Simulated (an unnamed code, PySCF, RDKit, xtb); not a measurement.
**CH4ClMoNO2: which of the isomers drawn lies lowest?**

A sample of isomers of CH4ClMoNO2 is drawn. Aim: find which of them has the lowest free energy at 298.15 K, then its properties. The sample is small against all isomers, and the most stable one of this formula need not be in it. One structure proposed beforehand is put among the starts (marked given), to see whether the search confirms or beats it.

Plan: many cheap relaxations first (GFN2-xTB), then density-functional screening, relaxation at PBE0-D4/def2-SVP, vibrations (at GFN2-xTB) and a final energy. The numbers are computed, not measured.

1 further run of the same task is left out (set aside as unsound or not needed).

### 1 Drawing up candidates

Isomers were drawn by moving bonds and hydrogen atoms under normal valences; this is a sample, not all of them. O–O, O–halogen and N–halogen bonds and N–N–N chains are not drawn. That gives 1 candidate.

| label | SMILES | spin |
| --- | --- | --- |
| c156 | C[N]=[Mo](=[O])([OH])[Cl] | singlet |

Candidates are built by distance geometry, with a force field where one applies, in up to four conformers (letters a to d). 4 more come from a given structure, shaken or with two atoms exchanged.

### 2 First filter: tight binding

All 8 starts are relaxed the same way. One of them, c685 (given structure shaken), in full:

start.xyz

```xyz
10
c685
C      1.847476     1.015327    -0.525309
Cl    -2.397441     1.308592    -1.349602
Mo    -0.381094    -0.732074    -0.029083
N      1.002726     0.448995     1.086501
O     -0.254612    -2.402956     0.027856
O     -2.286163    -1.038912     1.529930
H      1.966843    -0.465811    -0.496432
H      2.846513     0.632457     0.334617
H      1.331141     1.010700    -0.603674
H     -2.760732    -0.621582     1.218955
```

On the command line:

```
xtb start.xyz --gfn 2 --opt
```

The program printed, shortened:

```text
* xtb version 6.7.1
[...]
          :  # basis functions                  40          :
[...]
          :  # electrons                        38          :
[...]
          :  Hamiltonian                  GFN2-xTB          :
[...]
          :  net charge                          0          :
          :  unpaired electrons                  0          :
[...]
   *** convergence criteria satisfied after 33 iterations ***
[...]
   *** GEOMETRY OPTIMIZATION CONVERGED AFTER 43 ITERATIONS ***
[...]
   *** convergence criteria satisfied after 4 iterations ***
[...]
         ::                     SUMMARY                     ::
         :::::::::::::::::::::::::::::::::::::::::::::::::::::
         :: total energy             -21.948260019801 Eh    ::
         :: gradient norm              0.000627805366 Eh/a0 ::
         :: HOMO-LUMO gap              2.952905495542 eV    ::
         ::.................................................::
         :: SCC energy               -22.096220053535 Eh    ::
         :: -> isotropic ES            0.115898748922 Eh    ::
         :: -> anisotropic ES          0.003718802583 Eh    ::
         :: -> anisotropic XC          0.006480816608 Eh    ::
         :: -> dispersion             -0.007645545520 Eh    ::
         :: repulsion energy           0.147960033734 Eh    ::
         :: add. restraining           0.000000000000 Eh    ::
         :: total charge              -0.000000000000 e     ::
         :::::::::::::::::::::::::::::::::::::::::::::::::::::
[...]
        19        2.0000           -0.3777200             -10.2783 (HOMO)
        20                         -0.2692027              -7.3254 (LUMO)
[...]
     #   Z          covCN         q      C6AA      α(0)
     1   6 C        3.708    -0.008    20.859     6.528
     2  17 Cl       0.839    -0.141   103.482    15.562
     3  42 Mo       3.331     0.927   346.633    44.795
     4   7 N        1.766    -0.366    30.334     8.155
     5   8 O        0.804    -0.499    23.786     6.537
     6   8 O        1.609    -0.460    22.072     6.341
     7   1 H        0.924     0.067     2.118     2.276
     8   1 H        0.924     0.059     2.209     2.324
     9   1 H        0.924     0.071     2.078     2.254
    10   1 H        0.806     0.349     0.591     1.207
[...]
     #   Z sym  total        # sym  WBO       # sym  WBO       # sym  WBO
 ---------------------------------------------------------------------------
     1   6 C    3.981 --     4 N    1.048     8 H    0.959     9 H    0.948
                             7 H    0.945
     2  17 Cl   1.488 --     3 Mo   1.236
     3  42 Mo   6.925 --     4 N    2.107     5 O    2.085     6 O    1.274
                             2 Cl   1.236
     4   7 N    3.409 --     3 Mo   2.107     1 C    1.048
     5   8 O    2.348 --     3 Mo   2.085
     6   8 O    2.325 --     3 Mo   1.274    10 H    0.830
     7   1 H    0.996 --     1 C    0.945
     8   1 H    0.996 --     1 C    0.959
     9   1 H    0.995 --     1 C    0.948
    10   1 H    0.878 --     6 O    0.830
 ---------------------------------------------------------------------------
[...]
molecular dipole:
                 x           y           z       tot (Debye)
 q only:        0.056       1.162       1.029
   full:       -0.630       1.099       1.420       4.835
molecular quadrupole (traceless):
[...]
          | TOTAL ENERGY              -21.948260019801 Eh   |
          | GRADIENT NORM               0.000627805366 Eh/α |
          | HOMO-LUMO GAP               2.952905495542 eV   |
           -------------------------------------------------
[...]
```

### 3 The minima found

8 of the 8 relaxations converged; 4 ended on a minimum already found. 4 distinct structures remain:

| label | start | SMILES after | spin | energy (kcal/mol) | note |
| --- | --- | --- | --- | --- | --- |
| c156a | given | C[N]=[Mo](=[O])([OH])[Cl] | singlet | 0.0 |  |
| c787 | altered | [N][C][MoH]([OH])[Cl].[OH2] ‡ | singlet | 24.2 | loosely bound |
| c931 | altered | [OH2].[OH][Mo]1([Cl])[CH][N]1 ‡ | singlet | 47.2 | loosely bound |
| c663 | altered | [CH3][N][Mo]([O])([O])[ClH] ‡ | singlet | 55.6 |  |

‡ marks the bonded skeleton alone, with all bonds drawn single: no Lewis structure was assigned that passes a check against the bond lengths.

### 4 Single points on the low minima

A choice of the minima (the low ones first, few conformers of a pattern, up to a cap) and the lowest that fell apart get a single point at r2SCAN-D4/def2-SVP on the tight-binding geometry, and one at HF/STO-3G for comparison. The lowest singlets are also tried as triplets at the same geometry (label ending in t). The first, c156a:

input.yaml

```yaml
basis:
  gaussian: {orbitals: def2-SVP}
crystal:
  periodic: [false, false, false]
  atoms:
    - {symbol: C, position_ang: [1.748255, 0.610871, -0.343805]}
    - {symbol: Cl, position_ang: [-2.364081, 0.593515, -1.503466]}
    - {symbol: Mo, position_ang: [-1.137210, -0.559020, -0.093947]}
    - {symbol: "N", position_ang: [0.393083, 0.254921, -0.181985]}
    - {symbol: O, position_ang: [-1.071575, -2.073787, -0.729852]}
    - {symbol: O, position_ang: [-1.798926, -0.470167, 1.553354]}
    - {symbol: H, position_ang: [2.337010, -0.250572, -0.684445]}
    - {symbol: H, position_ang: [2.170115, 0.983174, 0.595134]}
    - {symbol: H, position_ang: [1.834191, 1.405116, -1.091940]}
    - {symbol: H, position_ang: [-2.027662, -0.545250, 2.483852]}
hamiltonian: {xc: {name: r2SCAN}, dispersion: d4}
scf: {lower_state_search: "off"}
output: {orbitals: {seedname: orbitals}}
```

On the command line:

```
dft run input.yaml --threads 2 --pin off --max-ram 5220MiB --events-out events.jsonl --progress --plain --runs-dir runs
```

The program printed, shortened:

```text
Warning: RAYON_NUM_THREADS=2 ignored (pool sized by the plan → 2); use --threads N
Functional definition: r2SCAN
  name "r2SCAN"
[...]
1346 factors; their error is unknown
[...]
mean field -21056.58987210 eV, -773.8154051304 hartree, gradient 5.2e-6 eV, S^2 0.000000; 0 other end points of the search recorded, 0 dependent functions left out
reference -21056.58989649 eV, -773.8154060269 hartree; 32, 32 occupied and 93, 93 virtual orbitals, 1346 factors
Total energy: -21056.66126632 eV, -773.8180288196 hartree
Checks for a lower state left out: stability, starts, cluster_reference, orbital_swaps, neighbouring_geometries, increment
```

Run time: 1.8 s. Hardware: 2 threads of Intel Xeon 6975P-C (Granite Rapids), shared host; peak memory 0.17 GiB.

Relative energies in kcal/mol, each column from its lowest structure that stays in one piece:

| label | SMILES | spin | GFN2-xTB | HF/STO-3G | r2SCAN-D4/def2-SVP |
| --- | --- | --- | --- | --- | --- |
| c156a | C[N]=[Mo](=[O])([OH])[Cl] | singlet | 0.0 | 0.0 | 0.0 |
| c663 | [CH3][N][Mo]([O])([O])[ClH] ‡ | singlet | 55.6 | 100.6 | 60.4 |
| c156at | C[N]=[Mo](=[O])([OH])[Cl] | triplet | – | – | 76.6 |
| c931 | [OH2].[OH][Mo]1([Cl])[CH][N]1 ‡ | singlet | 47.2 | 81.0 | 84.5 |
| c931t | [OH2].[OH][Mo]1([Cl])[CH][N]1 ‡ | triplet | – | – | 88.4 |
| c787 | [N][C][MoH]([OH])[Cl].[OH2] ‡ | singlet | 24.2 | 97.1 | 105.2 |
| c663t | [CH3][N][Mo]([O])([O])[ClH] ‡ | triplet | – | – | 114.4 |

‡ marks the bonded skeleton alone, with all bonds drawn single: no Lewis structure was assigned that passes a check against the bond lengths.

### 5 Third filter: density-functional geometries

3 candidates are relaxed at PBE0-D4/def2-SVP (chosen among the lowest in one piece, with other spins of them). The first, c156a:

Changes to input.yaml since step 4:

```diff
@@ -1,3 +1 @@
-basis:
-  gaussian: {orbitals: def2-SVP}
 crystal:
@@ -15,4 +13,11 @@
     - {symbol: H, position_ang: [-2.027662, -0.545250, 2.483852]}
-hamiltonian: {xc: {name: r2SCAN}, dispersion: d4}
-scf: {lower_state_search: "off"}
-output: {orbitals: {seedname: orbitals}}
+basis:
+  gaussian:
+    orbitals: def2-SVP
+hamiltonian:
+  xc: {name: PBE0}
+  dispersion: d4
+scf:
+  lower_state_search: "off"
+relax:
+  f_tol: 0.006
```

On the command line:

```
dft run input.yaml --threads 2 --pin off --max-ram 5220MiB --events-out events.jsonl --progress --plain --runs-dir runs
```

The program printed, shortened:

```text
Warning: RAYON_NUM_THREADS=2 ignored (pool sized by the plan → 2); use --threads N
[...]
Functional definition: PBE0
  name "PBE0"
[...]
1363 factors; integrals over basis functions are off by at most 2.7e-4 eV
[...]
mean field -21047.46838365 eV, -773.4801966128 hartree, gradient 2.8e-6 eV, S^2 0.000000; 0 other end points of the search recorded, 0 dependent functions left out
[...]
reference -21047.46843615 eV, -773.4801985419 hartree; 32, 32 occupied and 93, 93 virtual orbitals, 1363 factors
relax step   1: F+E_penalty+E_count = -21047.71526879 eV  Δ(F+E_penalty+E_count) = +0.000e0 eV  max|allowed force component| = 2.521e0 eV/Å  Δτ_max = 0.0000 Å  (19 SCF iters, accepted)
[...]
relax step   4: F+E_penalty+E_count = -21048.05947467 eV  Δ(F+E_penalty+E_count) = -2.456e-2 eV  max|allowed force component| = 3.508e-1 eV/Å  Δτ_max = 0.0399 Å  (25 SCF iters, accepted)
[...]
Atom 1 at    -2.553209     0.599410    -1.622709 Å, force    -0.001533     0.001053    -0.000765 eV/Å
Atom 2 at    -1.177018    -0.512792    -0.163639 Å, force     0.004335     0.000533    -0.003200 eV/Å
Atom 3 at     0.275138     0.392943    -0.051828 Å, force     0.000195    -0.002858     0.003339 eV/Å
Atom 4 at    -0.756864    -2.009664    -0.779553 Å, force    -0.000972    -0.000429     0.001772 eV/Å
Atom 5 at    -1.908310    -0.684318     1.549872 Å, force     0.000340    -0.000426     0.001484 eV/Å
Atom 6 at     2.127611    -0.368185    -0.663355 Å, force    -0.001008    -0.000946     0.000331 eV/Å
Atom 7 at     2.170290     0.838602     0.665964 Å, force    -0.001212    -0.000274     0.000742 eV/Å
Atom 8 at     1.833739     1.369262    -0.999489 Å, force     0.001519     0.000349     0.001144 eV/Å
Atom 9 at    -1.593431    -0.232637     2.340732 Å, force    -0.000370     0.000186    -0.000639 eV/Å
Dipole moment:     0.588845     0.387685     0.500145 e Å
Checks for a lower state left out: stability, starts, cluster_reference, orbital_swaps, neighbouring_geometries, increment
```

Wall time 45 s (2 threads of Intel Xeon 6975P-C (Granite Rapids), shared host); peak memory 0.29 GiB.

Energy change by step (eV): 0.0000, -0.2803, -0.3196, -0.3442, -0.3819, -0.4371, -0.4693, -0.4750, -0.4797, -0.4812, -0.4820, -0.4822, -0.4815, -0.4823, -0.4823.

After the run. Bond lengths: Cl2–Mo3 2.293 Å, C1–N4 1.417 Å, Mo3–N4 1.715 Å, Mo3–O5 1.672 Å, Mo3–O6 1.871 Å, C1–H7 1.105 Å, C1–H8 1.103 Å, C1–H9 1.103 Å, O6–H10 0.964 Å. Some angles: Cl2–Mo3–N4 107.1°, Cl2–Mo3–O5 110.5°, Cl2–Mo3–O6 113.1°, N4–Mo3–O5 106.5°, N4–Mo3–O6 108.6°, O5–Mo3–O6 110.7°, C1–N4–Mo3 151.8°, N4–C1–H7 111.7°, N4–C1–H8 110.2°, N4–C1–H9 109.7°.

### 6 The relaxed candidates

| label | spin | r2SCAN-D4/def2-SVP (kcal/mol) | PBE0-D4/def2-SVP, relaxed (kcal/mol) | time |
| --- | --- | --- | --- | --- |
| c156a | singlet | 0.0 | 0.0 | 45 s |
| c156at | triplet | 76.6 | 52.2 | 2.5 min |
| c663 | singlet | 60.4 | 60.8 | 36 s |

c156a: Bond lengths: Cl2–Mo3 2.293 Å, C1–N4 1.417 Å, Mo3–N4 1.715 Å, Mo3–O5 1.672 Å, Mo3–O6 1.871 Å, C1–H7 1.105 Å, C1–H8 1.103 Å, C1–H9 1.103 Å, O6–H10 0.964 Å. Some angles: Cl2–Mo3–N4 107.1°, Cl2–Mo3–O5 110.5°, Cl2–Mo3–O6 113.1°, N4–Mo3–O5 106.5°, N4–Mo3–O6 108.6°, O5–Mo3–O6 110.7°, C1–N4–Mo3 151.8°, N4–C1–H7 111.7°, N4–C1–H8 110.2°, N4–C1–H9 109.7°.

c156at: Bond lengths: Cl2–Mo3 2.300 Å, C1–N4 1.408 Å, Mo3–N4 1.930 Å, Mo3–O5 1.663 Å, Mo3–O6 1.881 Å, C1–H7 1.111 Å, C1–H8 1.104 Å, C1–H9 1.107 Å, O6–H10 0.964 Å. Some angles: Cl2–Mo3–N4 98.8°, Cl2–Mo3–O5 108.9°, Cl2–Mo3–O6 108.9°, N4–Mo3–O5 102.1°, N4–Mo3–O6 105.4°, O5–Mo3–O6 128.5°, C1–N4–Mo3 134.0°, N4–C1–H7 107.7°, N4–C1–H8 111.9°, N4–C1–H9 113.2°.

c663: Bond lengths: Cl2–Mo3 2.580 Å, C1–N4 1.410 Å, Mo3–N4 1.749 Å, Mo3–O5 1.705 Å, Mo3–O6 1.705 Å, C1–H7 1.106 Å, C1–H8 1.105 Å, C1–H9 1.106 Å, Cl2–H10 1.298 Å. Some angles: Cl2–Mo3–N4 102.7°, Cl2–Mo3–O5 109.2°, Cl2–Mo3–O6 109.4°, N4–Mo3–O5 111.6°, N4–Mo3–O6 111.6°, O5–Mo3–O6 111.9°, C1–N4–Mo3 166.1°, Mo3–Cl2–H10 99.4°, N4–C1–H7 112.0°, N4–C1–H8 109.6°.

### 7 Harmonic analysis of the finalists

The lowest few in one piece go on as finalists. In this search the thermal terms come from GFN2-xTB at its own nearest minimum. The first, c156a:

start.xyz

```xyz
10
c156a
C      1.665255     0.556182    -0.273095
Cl    -2.553209     0.599410    -1.622709
Mo    -1.177018    -0.512792    -0.163639
N      0.275138     0.392943    -0.051828
O     -0.756864    -2.009664    -0.779553
O     -1.908310    -0.684318     1.549872
H      2.127611    -0.368185    -0.663355
H      2.170290     0.838602     0.665964
H      1.833739     1.369262    -0.999489
H     -1.593431    -0.232637     2.340732
```

On the command line:

```
xtb start.xyz --gfn 2 --ohess tight
```

The program printed, shortened:

```text
* xtb version 6.7.1
[...]
          :  # basis functions                  40          :
[...]
          :  # electrons                        38          :
[...]
          :  Hamiltonian                  GFN2-xTB          :
[...]
          :  net charge                          0          :
          :  unpaired electrons                  0          :
[...]
   *** convergence criteria satisfied after 21 iterations ***
[...]
   *** GEOMETRY OPTIMIZATION CONVERGED AFTER 20 ITERATIONS ***
[...]
   *** convergence criteria satisfied after 3 iterations ***
[...]
         ::                     SUMMARY                     ::
         :::::::::::::::::::::::::::::::::::::::::::::::::::::
         :: total energy             -21.948262881029 Eh    ::
         :: gradient norm              0.000111264424 Eh/a0 ::
         :: HOMO-LUMO gap              2.958091593011 eV    ::
         ::.................................................::
         :: SCC energy               -22.096254416359 Eh    ::
         :: -> isotropic ES            0.115887108326 Eh    ::
         :: -> anisotropic ES          0.003684915276 Eh    ::
         :: -> anisotropic XC          0.006482268180 Eh    ::
         :: -> dispersion             -0.007647883043 Eh    ::
         :: repulsion energy           0.147991535331 Eh    ::
         :: add. restraining           0.000000000000 Eh    ::
         :: total charge               0.000000000000 e     ::
         :::::::::::::::::::::::::::::::::::::::::::::::::::::
[...]
        19        2.0000           -0.3776909             -10.2775 (HOMO)
        20                         -0.2689827              -7.3194 (LUMO)
[...]
molecular dipole:
                 x           y           z       tot (Debye)
 q only:        0.367       0.949       1.164
   full:       -0.230       0.851       1.677       4.816
molecular quadrupole (traceless):
[...]
          | TOTAL ENERGY              -21.948262881105 Eh   |
          | TOTAL ENTHALPY            -21.881606397685 Eh   |
          | TOTAL FREE ENERGY         -21.927002117524 Eh   |
          | GRADIENT NORM               0.000111389854 Eh/α |
[...]
```

### 8 Thermal terms of the finalists

As xtb prints them, at 298.15 K, with its own treatment of low modes:

| label | SMILES | spin | lowest mode (cm⁻¹) | zero-point (kcal/mol) | G − E (kcal/mol) |
| --- | --- | --- | --- | --- | --- |
| c156a | C[N]=[Mo](=[O])([OH])[Cl] | singlet | 52 | 35.5 | 13.3 |
| c156at | C[N]=[Mo](=[O])([OH])[Cl] | triplet | 74 | 34.9 | 13.0 |
| c663 | [CH3][N][Mo]([O])([O])[ClH] ‡ | singlet | 29i | 33.2 | 10.8 |

‡ marks the bonded skeleton alone, with all bonds drawn single: no Lewis structure was assigned that passes a check against the bond lengths.

c663 keeps an imaginary mode, a small one that points to a nearly free motion; the harmonic terms are rough for it.

### 9 The final energy

Each finalist gets a single point at CCSD(T)/def2-SVP.

c156a, CCSD(T)/def2-SVP:

input.yaml

```yaml
crystal:
  periodic: [false, false, false]
  atoms:
    - {symbol: C, position_ang: [1.665255, 0.556182, -0.273095]}
    - {symbol: Cl, position_ang: [-2.553209, 0.599410, -1.622709]}
    - {symbol: Mo, position_ang: [-1.177018, -0.512792, -0.163639]}
    - {symbol: N, position_ang: [0.275138, 0.392943, -0.051828]}
    - {symbol: O, position_ang: [-0.756864, -2.009664, -0.779553]}
    - {symbol: O, position_ang: [-1.908310, -0.684318, 1.549872]}
    - {symbol: H, position_ang: [2.127611, -0.368185, -0.663355]}
    - {symbol: H, position_ang: [2.170290, 0.838602, 0.665964]}
    - {symbol: H, position_ang: [1.833739, 1.369262, -0.999489]}
    - {symbol: H, position_ang: [-1.593431, -0.232637, 2.340732]}
basis:
  gaussian:
    orbitals: def2-SVP
correlation:
  method: ccsd_t
  frozen_orbitals: {H: 0, C: 1, Cl: 5, "N": 1, O: 1, Mo: 0}
```

On the command line:

```
dft run input.yaml --threads 2 --pin off --max-ram 5220MiB --events-out events.jsonl --progress --plain --runs-dir runs
```

The program printed, shortened:

```text
Warning: RAYON_NUM_THREADS=2 ignored (pool sized by the plan → 2); use --threads N
Functional definition: HF
  name "HF"
[...]
1240 factors; integrals over basis functions are off by at most 1.3e-3 eV
[...]
mean field -20982.95390476 eV, -771.1093332429 hartree, gradient 4.4e-6 eV, S^2 0.000000; 0 other end points of the search recorded, 0 dependent functions left out; unrestricted orbitals would lower it
[...]
9 core orbitals not correlated: weight in the atoms' cores, before any rotation towards them, 1.000 or more for the frozen orbitals, at most 0.000 for the correlated occupied ones
reference -20982.95390476 eV, -771.1093332429 hartree; 23, 23 occupied and 93, 93 virtual orbitals, 1240 factors
second order -35.14663158 eV of doubles, -0.00000000 eV of singles
cycle   1  -31.23082929 eV  change     3.9e0 eV  update   3.3e-1
[...]
cycle  14  -33.69596800 eV  change    4.2e-5 eV  update   9.0e-6
perturbative correction -1.72771714 eV, -0.0634924339 hartree
Total energy: -21018.37758990 eV, -772.4111296607 hartree
```

Wall time 23 s (2 threads of Intel Xeon 6975P-C (Granite Rapids), shared host); peak memory 0.97 GiB.

### 10 c156a at MP2/def2-TZVPP

Changes to input.yaml since step 9:

```diff
@@ -15,5 +15,5 @@
   gaussian:
-    orbitals: def2-SVP
+    orbitals: def2-TZVPP
 correlation:
-  method: ccsd_t
+  method: mp2
   frozen_orbitals: {H: 0, C: 1, Cl: 5, "N": 1, O: 1, Mo: 0}
```

On the command line:

```
dft run input.yaml --threads 2 --pin off --max-ram 5220MiB --events-out events.jsonl --progress --plain --runs-dir runs
```

The program printed:

```text
Warning: RAYON_NUM_THREADS=2 ignored (pool sized by the plan → 2); use --threads N
[... 2 set-up lines as earlier in the session ...]
  exchange = exact_x
  correlation = 0
1748 factors; integrals over basis functions are off by at most 8.8e-4 eV
mean field evaluation 1: about -20983.9902 eV, gradient 8.1e1 eV
mean field evaluation 2: about -20984.3641 eV, gradient 8.1e1 eV
mean field evaluation 4: about -20995.9882 eV, gradient 1.2e1 eV
mean field evaluation 8: about -20996.3321 eV, gradient 1.5e0 eV
mean field evaluation 16: about -20996.3455 eV, gradient 7.6e-5 eV
mean field -20996.34545774 eV, -771.6014637379 hartree, gradient 2.1e-6 eV, S^2 0.000000; 0 other end points of the search recorded, 0 dependent functions left out; unrestricted orbitals would lower it
9 core orbitals not correlated: weight in the atoms' cores, before any rotation towards them, 1.000 or more for the frozen orbitals, at most 0.000 for the correlated occupied ones
reference -20996.34545774 eV, -771.6014637379 hartree; 23, 23 occupied and 246, 246 virtual orbitals, 1748 factors
second order -45.71394471 eV of doubles, -0.00000000 eV of singles
Total energy: -21042.05940245 eV, -773.2814202199 hartree
```

It took 11 s on 2 threads of Intel Xeon 6975P-C (Granite Rapids), shared host; peak memory 0.82 GiB.

[end of part 1 of 2]
